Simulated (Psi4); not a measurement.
**O3W (WO3): levels of theory compared**

Wanted: a comparison of 3 runs (B3LYP/def2-SVPD, BHLYP/def2-SVPD, PBE0/def2-SVPD) of O3W (WO3). 

The calculation is run with Psi4 1.11.

## (1) The molecule

O3W has 4 atoms, charge 0, and is taken as a singlet. As SMILES, `[O]=[W](=[O])=[O]`. The start is not the relaxed shape.

Bond lengths: W1–O2 1.995 Å, W1–O3 1.734 Å, W1–O4 1.734 Å. Angles: O2–W1–O3 116.3°, O2–W1–O4 116.3°, O3–W1–O4 116.3°.

## (2) A single-point energy at B3LYP/def2-SVPD (core potential) (run 1)

File job.dat:

```
memory 1600 MB

molecule mol {
  W
  O 1 r2
  O 1 r3 2 a3
  O 1 r4 3 a4 2 d4

  r2 = 1.995
  r3 = 1.734338
  a3 = 116.28884
  r4 = 1.733945
  a4 = 116.32775
  d4 = -142.75095
  symmetry c1
}

set basis def2-SVPD
set puream true
set e_convergence 1e-09
set d_convergence 1e-08
set scf_type pk
set dft_radial_points 99
set dft_spherical_points 590

E, wfn = energy("b3lyp", return_wfn=True)
oeprop(wfn, "MULLIKEN_CHARGES", "LOWDIN_CHARGES", "DIPOLE")
print_variables()
```

The run is started by

```
$ psi4 -i job.dat -o job.out -n 1
```

job.out:

```text
Psi4 1.11 release

   => Loading Basis Set <=

    Name: DEF2-SVPD
    Role: ORBITAL
    Keyword: BASIS

    !!!  WARNING: ECP capability is in beta. Please check occupations closely.  !!!

         ---------------------------------------------------------
                                   SCF
                              RKS Reference
                        1 Threads,   1525 MiB Core
         ---------------------------------------------------------

  ==> Geometry <==

    Molecular point group: c1
    Full point group: C1

[... 149 lines left out ...]
   @RKS iter   1:  -291.05888568840982    1.81167e-01   1.77282e-02 DIIS/ADIIS
[... 8 lines left out ...]
   @RKS iter  10:  -292.63921637270585   -2.56070e-04   2.96417e-05 DIIS
[... 8 lines left out ...]
  Energy and wave function converged.
[... 44 lines left out ...]
    Total Energy =                       -292.6392274254055224
[... 75 lines left out ...]
  "SCF TOTAL ENERGY"            =>    -292.639227425406
[... 5 lines left out ...]
  Array Variable Map:
  ----------------------------------------------------------------------------
  "CURRENT DIPOLE"              =>      -1.277547919792 ... -0.820999089810 1 by 3
  "DIPOLE"                      =>      -1.277547919792 ... -0.820999089810 1 by 3
  "SCF DIPOLE"                  =>      -1.277547919792 ... -0.820999089810 1 by 3
  "SCF TOTAL ENERGIES"          =>    -291.240053136193 ... -292.639227425406 1 by 19

    Psi4 run time: 0:00:15.66
```

It took 17 s on 1 thread of Intel Xeon Platinum 8488C (Sapphire Rapids), shared host; peak memory 0.64 GiB.

## (3) Energy and gradient at BHLYP/def2-SVPD (core potential) (run 2)

File o3w.py:

```python
import psi4

psi4.set_memory(1600000000)
psi4.set_num_threads(1)
psi4.set_output_file('o3w.out', False)

geom = psi4.geometry("""
0 1
W     -0.257925     0.006199     0.301661
O      1.701700    -0.028520    -0.070750
O     -1.081035     1.490979    -0.053089
O     -1.129645    -1.455061    -0.032089
symmetry c1
""")

psi4.set_options(dict(puream=True, e_convergence=1e-09, d_convergence=1e-08, scf_type='pk', dft_radial_points=99, dft_spherical_points=590))

energy_value, wavefunction = psi4.gradient("bhhlyp/def2-SVPD", return_wfn=True)
psi4.oeprop(wavefunction, "WIBERG_LOWDIN_INDICES", "MAYER_INDICES", "QUADRUPOLE", title="BHHLYP")
print('gradient / Eh bohr^-1')
print(energy_value.np.round(6))
print(f'energy = {wavefunction.energy():.10f} Eh')
for k, v in sorted(psi4.core.scalar_variables().items()):
    print(f'{k:45s} {v:18.10f}')
```

The run is started by

```
$ python o3w.py
```

o3w.out:

```text
Psi4 1.11 release

gradient() will perform analytic gradient computation.

   => Loading Basis Set <=

    Name: DEF2-SVPD
    Role: ORBITAL
    Keyword: BASIS

    !!!  WARNING: ECP capability is in beta. Please check occupations closely.  !!!

         ---------------------------------------------------------
                                   SCF
                              RKS Reference
                        1 Threads,   1525 MiB Core
         ---------------------------------------------------------

  ==> Geometry <==

[... 101 lines left out ...]
    Weights Tolerance      =       1.00E-15
[... 56 lines left out ...]
   @RKS iter   7:  -292.31980965257389   -6.06677e-03   3.64709e-04 ADIIS/DIIS
[... 8 lines left out ...]
   @RKS iter  16:  -292.32057101500391   -1.34264e-10   1.92085e-08 DIIS
[... 44 lines left out ...]
    Empirical Dispersion Energy =           0.0000000000000000
[... 145 lines left out ...]
 Dipole Z            :         12.3350107          -10.7848226            1.5501881
[... 31 lines left out ...]
  Wiberg Bond Indices using Orthogonal Lowdin Orbitals:

  Irrep: 1 Size: 4 x 4

                 1                   2                   3                   4

    1     0.00000000000000     2.25086771523997     2.77441146663499     2.77532271866791
    2     2.25086771523997     0.00000000000000     0.18533069240165     0.18531933876181
    3     2.77441146663499     0.18533069240165     0.00000000000000     0.21360369573237
    4     2.77532271866791     0.18531933876181     0.21360369573237     0.00000000000000

  Atomic Valences:

 #  #
 Irrep: 1
      1:    7.800601900542873
      2:    2.621517746403431
      3:    3.173345854769020
      4:    3.174245753162094
```

On the terminal:

```text
gradient / Eh bohr^-1
[[-0.120193  0.001766  0.019298]
 [ 0.147227 -0.002544 -0.022041]
 [-0.013021  0.034561  0.001111]
 [-0.014004 -0.033783  0.001678]]
energy = -292.3205710150 Eh
CURRENT ENERGY                                   -292.3205710150
CURRENT REFERENCE ENERGY                         -292.3205710150
DD SOLVATION ENERGY                                 0.0000000000
DFT FUNCTIONAL TOTAL ENERGY                      -292.3205710150
DFT TOTAL ENERGY                                 -292.3205710150
DFT VV10 ENERGY                                     0.0000000000
DFT XC ENERGY                                     -17.1935323624
GRID ELECTRONS ALPHA                               19.0000002888
GRID ELECTRONS BETA                                19.0000002888
GRID ELECTRONS TOTAL                               38.0000005776
NUCLEAR REPULSION ENERGY                          130.9194632818
ONE-ELECTRON ENERGY                              -682.9468511410
PCM POLARIZATION ENERGY                             0.0000000000
PE ENERGY                                           0.0000000000
SCF ITERATION ENERGY                             -292.3205710150
SCF ITERATIONS                                     17.0000000000
SCF TOTAL ENERGY                                 -292.3205710150
TWO-ELECTRON ENERGY                               276.9003492066
XC GRID RADIAL POINTS                              99.0000000000
XC GRID SPHERICAL POINTS                          590.0000000000
XC GRID TOTAL POINTS                           226449.0000000000
```

Wall time 21 s (1 thread of Intel Xeon Platinum 8488C (Sapphire Rapids), shared host); peak memory 0.63 GiB.

## (4) Energy and forces at PBE0/def2-SVPD (core potential) (run 3)

File run.py:

```python
import psi4

psi4.set_memory(1600000000)
psi4.set_num_threads(1)
psi4.set_output_file('o3w.out', False)

m = psi4.geometry("""
0 1
W     -0.257925     0.006199     0.301661
O      1.701700    -0.028520    -0.070750
O     -1.081035     1.490979    -0.053089
O     -1.129645    -1.455061    -0.032089
units angstrom
symmetry c1
""")

psi4.set_options({
    'basis': 'def2-SVPD',
    'reference': 'rks',
    'puream': True,
    'e_convergence': 1e-09,
    'd_convergence': 1e-08,
    'scf_type': 'pk',
    'dft_radial_points': 99,
    'dft_spherical_points': 590,
})

e_tot = psi4.gradient('pbe0', molecule=m)
print('gradient / Eh bohr^-1')
print(e_tot.np.round(6))
```

The run is started by

```
$ python run.py
```

o3w.out:

```text
Psi4 1.11 release

gradient() will perform analytic gradient computation.

   => Loading Basis Set <=

    Name: DEF2-SVPD
    Role: ORBITAL
    Keyword: BASIS

    !!!  WARNING: ECP capability is in beta. Please check occupations closely.  !!!

         ---------------------------------------------------------
                                   SCF
                              RKS Reference
                        1 Threads,   1525 MiB Core
         ---------------------------------------------------------

  ==> Geometry <==

[... 147 lines left out ...]
                        Total Energy        Delta E     RMS |[F,P]|
[... 8 lines left out ...]
   @RKS iter   7:  -292.35027157720970   -4.49611e-02   1.15639e-03 DIIS/ADIIS
[... 7 lines left out ...]
   @RKS iter  15:  -292.35663533613638   -2.05313e-09   1.30699e-07 DIIS
[... 43 lines left out ...]
    Two-Electron Energy =                 284.9743381477312028
[... 120 lines left out ...]
    Weights Tolerance      =       1.00E-15
[... 1 line left out ...]
  -Total Gradient:
     Atom            X                  Y                   Z
    ------   -----------------  -----------------  -----------------
       1       -0.120214835656     0.001657649631     0.003070641808
       2        0.134868758672    -0.002306848702    -0.017021949269
       3       -0.007002749044     0.024121617960     0.006800801682
       4       -0.007641703600    -0.023472160316     0.007221183890

	total time  =          6 seconds =       0.10 minutes
```

On the terminal:

```text
gradient / Eh bohr^-1
[[-0.120215  0.001658  0.003071]
 [ 0.134869 -0.002307 -0.017022]
 [-0.007003  0.024122  0.006801]
 [-0.007642 -0.023472  0.007221]]
```

It took 23 s on 1 thread of Intel Xeon Platinum 8488C (Sapphire Rapids), shared host; peak memory 0.63 GiB.

## (5) All runs side by side

```csv
run,level,task,energy (Eh),dipole moment (D),HOMO energy (eV),LUMO energy (eV),wall time
1,B3LYP/def2-SVPD (core potential),energy,-292.639227,4.01,-8.46,-6.31,17 s
2,BHLYP/def2-SVPD (core potential),gradient,-292.320571,4.23,-10.31,-5.31,21 s
3,PBE0/def2-SVPD (core potential),gradient,-292.356635,4.05,-8.70,-5.96,23 s
```

## (6) What came out

| quantity | value |
| --- | --- |
| run 3: total energy | -292.35664 Eh |
| run 3: dipole moment | 4.05 D |
| run 3: HOMO energy | -8.70 eV |
| run 3: LUMO energy | -5.96 eV |
| run 3: HOMO–LUMO gap | 2.74 eV |
| run 3: largest force on an atom | 6.991 eV/Å |

The dipole moment runs from 4.01 D (B3LYP/def2-SVPD) to 4.23 D (BHLYP/def2-SVPD). The HOMO–LUMO gap runs from 2.16 eV (B3LYP/def2-SVPD) to 5.00 eV (BHLYP/def2-SVPD). Totals of different functionals can't be ranked against each other. All runs together took 61 s, the longest 23 s.
